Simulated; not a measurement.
# NaAl3O: what a guessed cell relaxes into, part 4 of 4

Where does this trial cell of NaAl3O go when cell and atoms are let free?

DFT PBE, scalar-relativistic, plane waves, PAW. The steps go on from the part before.

### Step 7. Final relaxation

The end of the coarse run is made exact in the group found at a tolerance of 0.06 Å and reduced to its primitive cell.

input.yaml

```yaml
crystal:
  lattice:
    - [3.08084344, -4.4510082709, 0.0]
    - [3.08084344, 4.4510082709, 0.0]
    - [0.0, 0.0, 3.498251617]
  atoms:
    - { symbol: Na, position: [0.5, 0.5, 0.0] }
    - { symbol: Al, position: [0.0, 0.0, 0.0] }
    - { symbol: Al, position: [0.0, 0.5, 0.5] }
    - { symbol: Al, position: [0.5, 0.0, 0.5] }
    - { symbol: O, position: [0.0, 0.0, 0.5] }
basis:
  ecutwfc: 420
kpoints:
  mp_grid: { grid: [8, 8, 10] }
hamiltonian:
  xc: pbe
scf:
  occupations: { method: gaussian, width: 0.1 }
output:
  forces: true
  stress: true
  eigenvalues: true
  write_density: true
  write_potential: true
  elf: true
  volumetric_format: npy
relax:
  adjacent_minimum: "off"
  f_tol: 0.01
  max_steps: 80
  cell: { stress_tol: 0.05 }
```

Run with:

```console
> dft run input.yaml --threads 1 --pin off --max-ram 2560MiB --backend cpu --events-out ev --progress --plain --runs-dir out
```

Output:

```text
Warning: RAYON_NUM_THREADS=1 ignored (pool sized by the plan → 1); use --threads N
Engine: dft, aarch64-unknown-linux-gnu
Pseudopotentials: kind: paw
Pseudopotential: Na, paw, valence charge 9, recommended cutoff 420 eV (normal), Na.paw
Pseudopotential: Al, paw, valence charge 3, recommended cutoff 420 eV (normal), Al.paw
Pseudopotential: O, paw, valence charge 6, recommended cutoff 420 eV (normal), O.paw
Functional definition: PBE
  parameter kappa = 0.804
  parameter beta = 0.06672455060314922
  exchange = pbe_x(kappa = kappa, mu = beta*pi^2/3)
  correlation = pbe_c(beta = beta)
Crystal: 5 atoms, lattice volume = 95.942 Å³
Basis set: ecut = 420 eV, 1855 PW (Γ), exchange–correlation on 80×80×48 points (8 copies of the dense FFT grid, shifted against one another)
Bands: 17, of which v1, the nominal top of the filled ones, is band 12 counted from 1 (11 counted from 0)
Symmetry: 8 space group operations
Space group: Cmmm (ITA 65), of the structure as read, at distance tolerance 4.6e-5 Å
k-points: 126 of 640
Non-local potential: Na, projectors of the file, l = 0: 3, l = 1: 2, l = 2: 1
Non-local potential: Al, projectors of the file, l = 0: 2, l = 1: 2, l = 2: 1
Non-local potential: O, projectors of the file, l = 0: 2, l = 1: 2, l = 2: 1
PAW form: soft (Blöchl's): semilocal exchange-correlation on the pseudo side does not see the compensation charge
PAW one-centre angular grid: Na, 110 points (default); XC on 64 Gauss nodes
PAW one-centre angular grid: Al, 110 points (default); XC on 64 Gauss nodes
PAW one-centre angular grid: O, 110 points (default); XC on 64 Gauss nodes
Initial density: superposition of atomic densities (neutral atoms: chi_scale 0, normalization atom), corrected by the library's trained network
Initial wavefunctions: pseudopotential atomic-orbital guess
Functional: x = pbe(κ = 0.804, μ = 0.2195149727645171), c = pbe(β = 0.06672455060314922)
SCF iter   1: F=—  HF=-3665.126997 eV  |F-HF|=—  |Δ(HF+E_count)|=         —  Δρ=3.42e-3  dr2=1.25e-2  ethr=1.77e-3  ⟨swp⟩=6.1  Hψ=12377  notcnv=0
preconditioner: auto → Kerker (q_TF=auto, 2.166 Å⁻¹)  [metal: Δε(μ)=0.036 eV  Ē_g=6.758 eV  σ=0.100 eV  W_gap=0.20  n_scr=10 (ndim 8)  ℏωp=14.2 eV  f_vac=0.000  D(μ)=1.63/eV (n_scr^D=6)]
SCF iter   2: F=—  HF=-3665.125320 eV  |F-HF|=—  |Δ(HF+E_count)|=   1.68e-3  Δρ=2.03e-3  dr2=3.78e-3  ethr=5.21e-5  ⟨swp⟩=1.6  Hψ=3732  notcnv=0
SCF iter   3: F=—  HF=-3665.125132 eV  |F-HF|=—  |Δ(HF+E_count)|=   1.88e-4  Δρ=1.05e-3  dr2=1.46e-3  ethr=1.57e-5  ⟨swp⟩=2.3  Hψ=2823  notcnv=0
SCF iter   4: F=—  HF=-3665.124948 eV  |F-HF|=—  |Δ(HF+E_count)|=   1.83e-4  Δρ=2.83e-4  dr2=1.08e-4  ethr=6.07e-6  ⟨swp⟩=2.3  Hψ=2853  notcnv=0
SCF iter   5: F=—  HF=-3665.124944 eV  |F-HF|=—  |Δ(HF+E_count)|=   4.67e-6  Δρ=1.20e-4  dr2=9.42e-6  ethr=4.49e-7  ⟨swp⟩=2.2  Hψ=3478  notcnv=0
SCF iter   6: F=—  HF=-3665.125121 eV  |F-HF|=—  |Δ(HF+E_count)|=   1.77e-4  Δρ=3.33e-5  dr2=1.66e-6  ethr=3.93e-8  ⟨swp⟩=2.1  Hψ=3211  notcnv=0
SCF iter   7: F=—  HF=-3665.125121 eV  |F-HF|=—  |Δ(HF+E_count)|=   1.16e-7  Δρ=1.28e-5  dr2=2.07e-7  ethr=6.93e-9  ⟨swp⟩=2.4  Hψ=3147  notcnv=0
SCF iter   8: F=-3665.125121 eV  HF=-3665.125121 eV  |F-HF|=4.82e-9  |Δ(HF+E_count)|=   3.47e-8  Δρ=2.13e-6  dr2=9.72e-9  ethr=4.17e-10  ⟨swp⟩=9.2  Hψ=13069  notcnv=0
the search or the solves at the SCF's close seem to have found levels that the self-consistency loop had missed (the run counts 1). By its estimate they hold under 1e-12 electrons; where the run keeps them, the occupations were computed again with them
SCF 1 converged in 8 iterations: F = -3665.125121 eV  dr2 = 9.72e-9
relax step   1: F+E_penalty+E_count = -3665.12512092 eV  Δ(F+E_penalty+E_count) = +0.000e0 eV  max|allowed force component| = 3.944e-31 eV/Å  Δτ_max = 0.0000 Å  P = +0.144 GPa  Ω = 95.942 Å³  (8 SCF iters, dr2 threshold 1.00e-7 eV, accepted)
Crystal: 5 atoms, lattice volume = 95.693 Å³
Basis set: ecut = 420 eV, 1839 PW (Γ), exchange–correlation on 80×80×48 points (8 copies of the dense FFT grid, shifted against one another)
Initial density: handed on by an earlier stage of this run
Initial wavefunctions: those handed on with the density
iter 1 solved again at ethr=8.68e-6 eV; its pass at ethr=3.10e-3 eV (dr2=2.08e-3 eV) is discarded
SCF iter   1: F=—  HF=-3665.134426 eV  |F-HF|=—  |Δ(HF+E_count)|=         —  Δρ=1.10e-3  dr2=1.99e-3  ethr=8.68e-6  ⟨swp⟩=1.8  Hψ=13267  notcnv=0
preconditioner: auto → Kerker (q_TF=auto, 2.167 Å⁻¹)  [metal: Δε(μ)=0.024 eV  Ē_g=6.734 eV  σ=0.100 eV  W_gap=0.13  n_scr=10 (ndim 8)  ℏωp=14.2 eV  f_vac=0.000  D(μ)=1.43/eV (n_scr^D=6)]
SCF iter   2: F=—  HF=-3665.134128 eV  |F-HF|=—  |Δ(HF+E_count)|=   2.99e-4  Δρ=6.61e-4  dr2=9.11e-4  ethr=8.28e-6  ⟨swp⟩=1.0  Hψ=2142  notcnv=0
SCF iter   3: F=—  HF=-3665.133973 eV  |F-HF|=—  |Δ(HF+E_count)|=   1.55e-4  Δρ=6.68e-4  dr2=4.10e-4  ethr=3.80e-6  ⟨swp⟩=2.1  Hψ=2934  notcnv=0
SCF iter   4: F=—  HF=-3665.134073 eV  |F-HF|=—  |Δ(HF+E_count)|=   1.01e-4  Δρ=9.49e-5  dr2=1.58e-5  ethr=1.71e-6  ⟨swp⟩=2.1  Hψ=2960  notcnv=0
SCF iter   5: F=—  HF=-3665.134071 eV  |F-HF|=—  |Δ(HF+E_count)|=   2.68e-6  Δρ=2.98e-5  dr2=7.72e-7  ethr=6.59e-8  ⟨swp⟩=2.4  Hψ=2961  notcnv=0
SCF iter   6: F=-3665.134070 eV  HF=-3665.134070 eV  |F-HF|=7.37e-8  |Δ(HF+E_count)|=   1.97e-7  Δρ=1.06e-5  dr2=1.09e-7  ethr=2.08e-9  ⟨swp⟩=8.5  Hψ=14986  notcnv=0
SCF 2 converged in 6 iterations: F = -3665.134070 eV  dr2 = 1.09e-7
  Residual-converged pass: ⟨swp⟩=1.0  Hψ=2647  notcnv=0  max |occ|·‖R‖ = 7.0e-9 eV (tolerance 1.0e-8 eV)  dr2=1.09e-7  dr2_onsite=2.62e-8  max |Δocc| = 7.8e-11
relax step   2: F+E_penalty+E_count = -3665.13407036 eV  Δ(F+E_penalty+E_count) = -8.949e-3 eV  max|allowed force component| = 9.466e-31 eV/Å  Δτ_max = 0.0000 Å  P = +0.151 GPa  Ω = 95.693 Å³  energy of the carried Pulay correction = +2.499e-4 eV  (6 SCF iters, dr2 threshold 5.00e-7 eV, accepted)
Crystal: 5 atoms, lattice volume = 95.708 Å³
Basis set: ecut = 420 eV, 1835 PW (Γ), exchange–correlation on 80×80×48 points (8 copies of the dense FFT grid, shifted against one another)
iter 1 solved again at ethr=5.99e-6 eV; its pass at ethr=3.10e-3 eV (dr2=1.44e-3 eV) is discarded
SCF iter   1: F=—  HF=-3665.136109 eV  |F-HF|=—  |Δ(HF+E_count)|=         —  Δρ=9.10e-4  dr2=1.39e-3  ethr=5.99e-6  ⟨swp⟩=1.6  Hψ=13265  notcnv=0
preconditioner: auto → Kerker (q_TF=auto, 2.167 Å⁻¹)  [metal: Δε(μ)=0.029 eV  Ē_g=6.722 eV  σ=0.100 eV  W_gap=0.16  n_scr=10 (ndim 8)  ℏωp=14.2 eV  f_vac=0.000  D(μ)=1.37/eV (n_scr^D=6)]
SCF iter   2: F=—  HF=-3665.135893 eV  |F-HF|=—  |Δ(HF+E_count)|=   2.16e-4  Δρ=5.26e-4  dr2=6.46e-4  ethr=5.78e-6  ⟨swp⟩=1.0  Hψ=2177  notcnv=0
SCF iter   3: F=—  HF=-3665.135777 eV  |F-HF|=—  |Δ(HF+E_count)|=   1.15e-4  Δρ=5.16e-4  dr2=2.69e-4  ethr=2.69e-6  ⟨swp⟩=2.3  Hψ=2939  notcnv=0
SCF iter   4: F=—  HF=-3665.135921 eV  |F-HF|=—  |Δ(HF+E_count)|=   1.43e-4  Δρ=7.97e-5  dr2=1.19e-5  ethr=1.12e-6  ⟨swp⟩=2.1  Hψ=2989  notcnv=0
SCF iter   5: F=—  HF=-3665.135918 eV  |F-HF|=—  |Δ(HF+E_count)|=   2.22e-6  Δρ=2.95e-5  dr2=6.88e-7  ethr=4.94e-8  ⟨swp⟩=2.7  Hψ=3265  notcnv=0
SCF iter   6: F=-3665.135918 eV  HF=-3665.135918 eV  |F-HF|=2.05e-8  |Δ(HF+E_count)|=   2.51e-7  Δρ=9.82e-6  dr2=8.25e-8  ethr=2.08e-9  ⟨swp⟩=8.4  Hψ=14641  notcnv=0
SCF 3 converged in 6 iterations: F = -3665.135918 eV  dr2 = 8.25e-8
  Residual-converged pass: ⟨swp⟩=1.0  Hψ=2647  notcnv=0  max |occ|·‖R‖ = 7.0e-9 eV (tolerance 1.0e-8 eV)  dr2=8.25e-8  dr2_onsite=7.79e-9  max |Δocc| = 6.5e-11
relax step   3: F+E_penalty+E_count = -3665.13591805 eV  Δ(F+E_penalty+E_count) = -1.848e-3 eV  max|allowed force component| = 1.018e-29 eV/Å  Δτ_max = 0.0000 Å  P = +0.058 GPa  Ω = 95.708 Å³  energy of the carried Pulay correction = +2.596e-4 eV  (6 SCF iters, dr2 threshold 5.00e-7 eV, accepted)
Crystal: 5 atoms, lattice volume = 95.766 Å³
iter 1 solved again at ethr=1.68e-7 eV; its pass at ethr=3.10e-3 eV (dr2=4.03e-5 eV) is discarded
SCF iter   1: F=—  HF=-3665.135789 eV  |F-HF|=—  |Δ(HF+E_count)|=         —  Δρ=1.62e-4  dr2=3.77e-5  ethr=1.68e-7  ⟨swp⟩=2.0  Hψ=12847  notcnv=0
preconditioner: auto → Kerker (q_TF=auto, 2.166 Å⁻¹)  [metal: Δε(μ)=0.015 eV  Ē_g=6.718 eV  σ=0.100 eV  W_gap=0.08  n_scr=10 (ndim 8)  ℏωp=14.2 eV  f_vac=0.000  D(μ)=1.37/eV (n_scr^D=6)]
SCF iter   2: F=—  HF=-3665.135998 eV  |F-HF|=—  |Δ(HF+E_count)|=   2.09e-4  Δρ=8.95e-5  dr2=1.48e-5  ethr=1.57e-7  ⟨swp⟩=2.3  Hψ=2605  notcnv=0
SCF iter   3: F=—  HF=-3665.135995 eV  |F-HF|=—  |Δ(HF+E_count)|=   2.66e-6  Δρ=7.71e-5  dr2=6.76e-6  ethr=6.16e-8  ⟨swp⟩=2.2  Hψ=2974  notcnv=0
SCF iter   4: F=—  HF=-3665.135994 eV  |F-HF|=—  |Δ(HF+E_count)|=   1.52e-6  Δρ=1.28e-5  dr2=3.06e-7  ethr=2.82e-8  ⟨swp⟩=2.1  Hψ=2968  notcnv=0
SCF iter   5: F=-3665.135994 eV  HF=-3665.135994 eV  |F-HF|=1.55e-8  |Δ(HF+E_count)|=   6.12e-8  Δρ=5.13e-6  dr2=3.67e-8  ethr=1.77e-10  ⟨swp⟩=5.8  Hψ=11992  notcnv=0
SCF 4 converged in 5 iterations: F = -3665.135994 eV  dr2 = 3.67e-8
relax step   4: F+E_penalty+E_count = -3665.13599388 eV  Δ(F+E_penalty+E_count) = -7.583e-5 eV  max|allowed force component| = 1.950e-29 eV/Å  Δτ_max = 0.0000 Å  P = +0.000 GPa  Ω = 95.766 Å³  energy of the carried Pulay correction = +2.080e-4 eV  (5 SCF iters, dr2 threshold 4.26e-8 eV, accepted)
Initial wavefunctions: pseudopotential atomic-orbital guess (no wavefunctions were taken with the density)
iter 1 solved again at ethr=1.87e-7 eV; its pass at ethr=3.10e-3 eV (dr2=4.48e-5 eV) is discarded
SCF iter   1: F=—  HF=-3665.135842 eV  |F-HF|=—  |Δ(HF+E_count)|=         —  Δρ=1.66e-4  dr2=1.14e-6  ethr=1.87e-7  ⟨swp⟩=2.4  Hψ=17174  notcnv=0
preconditioner: auto → Kerker (q_TF=auto, 2.166 Å⁻¹)  [metal: Δε(μ)=0.014 eV  Ē_g=6.719 eV  σ=0.100 eV  W_gap=0.08  n_scr=10 (ndim 8)  ℏωp=14.2 eV  f_vac=0.000  D(μ)=1.37/eV (n_scr^D=6)]
SCF iter   2: F=—  HF=-3665.136188 eV  |F-HF|=—  |Δ(HF+E_count)|=   3.46e-4  Δρ=8.44e-5  dr2=3.07e-7  ethr=4.76e-9  ⟨swp⟩=2.0  Hψ=3167  notcnv=0
SCF iter   3: F=—  HF=-3665.136234 eV  |F-HF|=—  |Δ(HF+E_count)|=   4.53e-5  Δρ=1.10e-5  dr2=6.51e-8  ethr=1.28e-9  ⟨swp⟩=2.0  Hψ=3277  notcnv=0
SCF iter   4: F=—  HF=-3665.136234 eV  |F-HF|=—  |Δ(HF+E_count)|=   1.88e-7  Δρ=2.56e-6  dr2=5.27e-9  ethr=2.71e-10  ⟨swp⟩=2.0  Hψ=3027  notcnv=0
SCF iter   5: F=—  HF=-3665.136234 eV  |F-HF|=—  |Δ(HF+E_count)|=   3.88e-9  Δρ=1.15e-6  dr2=1.25e-9  ethr=2.20e-11  ⟨swp⟩=2.4  Hψ=2983  notcnv=0
SCF iter   6: F=—  HF=-3665.136234 eV  |F-HF|=—  |Δ(HF+E_count)|=  4.72e-10  Δρ=2.34e-7  dr2=7.50e-11  ethr=5.22e-12  ⟨swp⟩=2.9  Hψ=3202  notcnv=0
SCF iter   7: F=-3665.136234 eV  HF=-3665.136234 eV  |F-HF|=2.27e-12  |Δ(HF+E_count)|=  4.55e-13  Δρ=1.12e-7  dr2=6.21e-12  ethr=1.00e-12  ⟨swp⟩=5.1  Hψ=8096  notcnv=0
SCF 5 converged in 7 iterations: F = -3665.136234 eV  dr2 = 6.21e-12
relax step   5: F+E_penalty+E_count = -3665.13623393 eV  Δ(F+E_penalty+E_count) = -2.401e-4 eV  max|allowed force component| = 2.023e-29 eV/Å  Δτ_max = 0.0000 Å  P = +0.003 GPa  Ω = 95.766 Å³  stress off target by 4.85e-2 GPa  SCF on the basis re-selected at this cell (its energy is not comparable with the rows above)  (7 SCF iters)
basis re-selected at this cell: Δ(F+E_penalty+E_count) = -2.401e-4 eV, ΔP = +0.003 GPa vs the last step (what re-selecting the basis moved, of the pressure what is left beyond the Pulay correction that the steps carried, after the strain that the cell walked since its last selection, with what the two solves' SCF thresholds leave and, on support functions, any second-order correction that the steps lacked; it is no measure of the basis error at this ecutwfc). This SCF's stress stands 4.85e-2 GPa from its target on what of the cell is left free (relax.cell.stress_tol is 5.00e-2 GPa) and its largest allowed force component is 2.02e-29 eV/Å (relax.f_tol is 1.00e-2 eV/Å): within both
SCF converged after 7 iterations
Free energy (F): -3665.136234 eV
Harris-Foulkes:  -3665.136234 eV  (|F-HF|=2.27e-12)
Internal energy: -3665.129403 eV  (E = F + TS)
E sigma→0 (E₀):  -3665.132819 eV
Entropy (-TS):   -0.006831 eV (-1.366 meV/atom)
Fermi energy:    5.268163 eV
--- Per-component energies (eV) ---
  E_band       = -224.888285
  E_kinetic    = 359.134774
  E_local      = -1952.772768  (includes V_loc(G=0)·N_el)
  E_nonlocal   = 195.058744
  E_hartree    = 742.885618
  E_xc         = -228.304981
  E_vxc        = -226.219095  (∫ρ·V_xc dr)
  E_paw        = -1822.566022  (= ΣΔE_a)
  E_vpaw       = -85.863576  (= ΣTr[D̂ρ^β])
  E_aug_tail   = 0.002394  (compensation charges beyond the density's cutoff)
  E_ewald      = -958.567163
  E_smearing   = -0.006831  (= −TS)
  E_closure    = 0.000000  (closes the sum)
  Σ components = -3665.136234   (vs F -3665.136234, Δ=0.00e0)
--- Forces (eV/Å), atoms counted from 1 ---
  atom   1  Na    -0.00000000    -0.00000000     0.00000000
  atom   2  Al     0.00000000     0.00000000     0.00000000
  atom   3  Al     0.00000000    -0.00000000     0.00000000
  atom   4  Al     0.00000000    -0.00000000     0.00000000
  atom   5  O     -0.00000000     0.00000000     0.00000000
  max |Σ_I F_I| component: 2.50e-29 eV/Å
--- Stress (GPa, compression-positive) ---
       -0.043109      -0.000000       0.000000
       -0.000000       0.004002      -0.000000
        0.000000      -0.000000       0.048525
  P = ⅓ Tr σ = 0.0031 GPa (0.031 kbar)
--- Band table (eV; the first three rows and the last of 126) ---
  k-point 0: bands = ["-46.9902", "-18.9555", "-18.9064", "-18.8902", "-15.0880", "-1.8135", "-1.7949", "-1.1288", "-0.6924", "2.0755", "3.8468", "5.3699", "6.2983", "6.6313", "6.7019", "9.2964", "11.5787"]
  k-point 1: bands = ["-46.9901", "-18.9551", "-18.9101", "-18.8897", "-15.0633", "-2.2014", "-1.4511", "-1.0801", "-0.6450", "2.1920", "3.9314", "5.4370", "6.2725", "6.5979", "6.7977", "8.4554", "11.0129"]
  k-point 2: bands = ["-46.9897", "-18.9539", "-18.9198", "-18.8885", "-14.9975", "-2.6800", "-1.0260", "-0.9463", "-0.5144", "2.5394", "4.1770", "5.1777", "6.1815", "6.4783", "7.0411", "7.8637", "9.3546"]
  k-point 125: bands = ["-46.9887", "-18.9512", "-18.9447", "-18.8859", "-14.8101", "-3.5134", "-1.3280", "-0.3381", "2.2177", "2.7511", "3.9751", "4.1536", "5.1511", "5.3086", "5.8273", "7.2244", "9.2755"]
--- Relaxed structure (4 steps of the walk, 4 accepted, 1 SCFs on fresh bases) ---
  F+E_penalty+E_count = -3665.13623393 eV   max|allowed force component| = 2.023e-29 eV/Å   (the final SCF, on the basis selected at the relaxed cell)
  cell:  # Å, volume = 95.7659 Å³
    - [3.0147879370187365, -4.520455194631177, 0.0]
    - [3.0147879370187365, 4.520455194631177, 0.0]
    - [0.0, 0.0, 3.513514582935626]
  atoms:
    - { symbol: Na, position: [0.5, 0.5, 0.0] }
    - { symbol: Al, position: [-1.773196440241964e-35, -1.6650226385340082e-35, 0.0] }
    - { symbol: Al, position: [-5.551115123125783e-17, 0.5, 0.5] }
    - { symbol: Al, position: [0.5, -5.551115123125783e-17, 0.5] }
    - { symbol: O, position: [-2.1036958625288586e-36, -1.0219578454492978e-36, 0.5] }
```

It took 66 s on 1 thread of Arm Neoverse V2, shared host; peak memory 0.47 GiB.

Relaxation path:

| step | E - E(step 1) (eV/cell) | largest force component (eV/Å) | pressure (GPa) | volume (Å³) |
| --- | --- | --- | --- | --- |
| 1 | 0.0000 | 0.0000 | 0.14 | 95.94 |
| 2 | -0.0089 | 0.0000 | 0.15 | 95.69 |
| 3 | -0.0108 | 0.0000 | 0.06 | 95.71 |
| 4 | -0.0109 | 0.0000 | 0.00 | 95.77 |
| 5 | -0.0111 | 0.0000 | 0.00 | 95.77 |

Step 1 is the start. Step 5 repeats the geometry before it on a plane-wave basis chosen anew for that cell, so its energy need not be comparable with the rows above.

Lengths and angles in the start's conventional setting:

|  | before | after | change |
| --- | --- | --- | --- |
| a (Å) | 6.162 | 6.030 | -2.1 % |
| b (Å) | 8.902 | 9.041 | +1.6 % |
| c (Å) | 3.498 | 3.514 | +0.4 % |
| volume (Å³/atom) | 19.19 | 19.15 | -0.2 % |
| shortest distance (Å) | 1.749 | 1.757 | +0.4 % |
| space group (0.01 Å) | Cmmm | Cmmm | same |

The run keeps the 8 symmetry operations of the start, so it could not have lowered the symmetry.

Axes a, b and c in the maps are those of this run's conventional cell (a, b, c = 6.030, 9.041, 3.514 Å).

Density in a lattice plane of the grid's cell (edges 6.03 and 3.51 Å, at 0.000 of the third edge), which holds Na and Al and O.

Ten even steps from '0' (0.03 e/Å³) to '9' (20.75 e/Å³):
```
000000000014641000000000
000000000000100000000000
000000000000000000000000
100000000000000000000000
221000000000000000000012
331000000000000000000013
221000000000000000000012
100000000000000000000000
000000000000000000000000
000000000000100000000000
000000000014641000000000
000000000027972000000000
```
Columns run along the first of these edges and rows up along the second, over one cell in 24 and 12 even steps from the bottom left corner. Atoms in the plane (fractional): Na at (0.50, 0.00), Al at (0.00, 0.00), O at (0.00, 0.50).

ELF in the same plane.

Ten even steps from '0' (0.02) to '9' (0.85):
```
000366410366466301466300
222234310046764001343222
886422110001210001122468
999631100000000000113699
789851000000000000015898
269952000001010000025996
789851000000000000015898
999631100000000000113699
886422110001210001122468
222234310046764001343222
000366410366466301466300
100477510464146401577400
```
Columns run along the first of these edges and rows up along the second, over one cell in 24 and 12 even steps from the bottom left corner. Atoms in the plane (fractional): Na at (0.50, 0.00), Al at (0.00, 0.00), O at (0.00, 0.50).

Both are smooth fields of the valence electrons: close to the nuclei they are not physical.

Maxima of ELF outside the ion cores: 0.91 on the Al–Al line, 1.1 Å from Al; 0.85 in the shell around O, 0.6 Å from O; 0.80 beside Al, off the lines to its neighbours, 1.0 Å from Al.

### Step 8. Results

What follows sums up all 4 parts. Changes of volume or cell count from the first structure of part 1.

| quantity | value |
| --- | --- |
| symmetry at the end (tolerance 0.05 Å) | space group Cmmm (No. 65) |
| conventional cell | a = 6.030 Å, b = 9.041 Å, c = 3.514 Å, α = 90.00°, β = 90.00°, γ = 90.00° |
| volume | 19.15 Å³/atom |
| energy over the elements (uncorrected; H, N, O, F and Cl as molecules) | -0.25 eV/atom |
| gap on the mesh | none (metal) |

What this shows: The space group Cmmm (No. 65) is kept, and the volume per atom grows by 52.9 % from the first guess. A negative formation energy is needed for stability but isn't enough; other structures and compounds were not set against it here. No finished test with a distortion of lower symmetry is shown, so the end may be a saddle point. A spin-polarised run here lost its starting moments, which speaks against magnetism, though one start doesn't rule it out. Other magnetic orders were not searched.
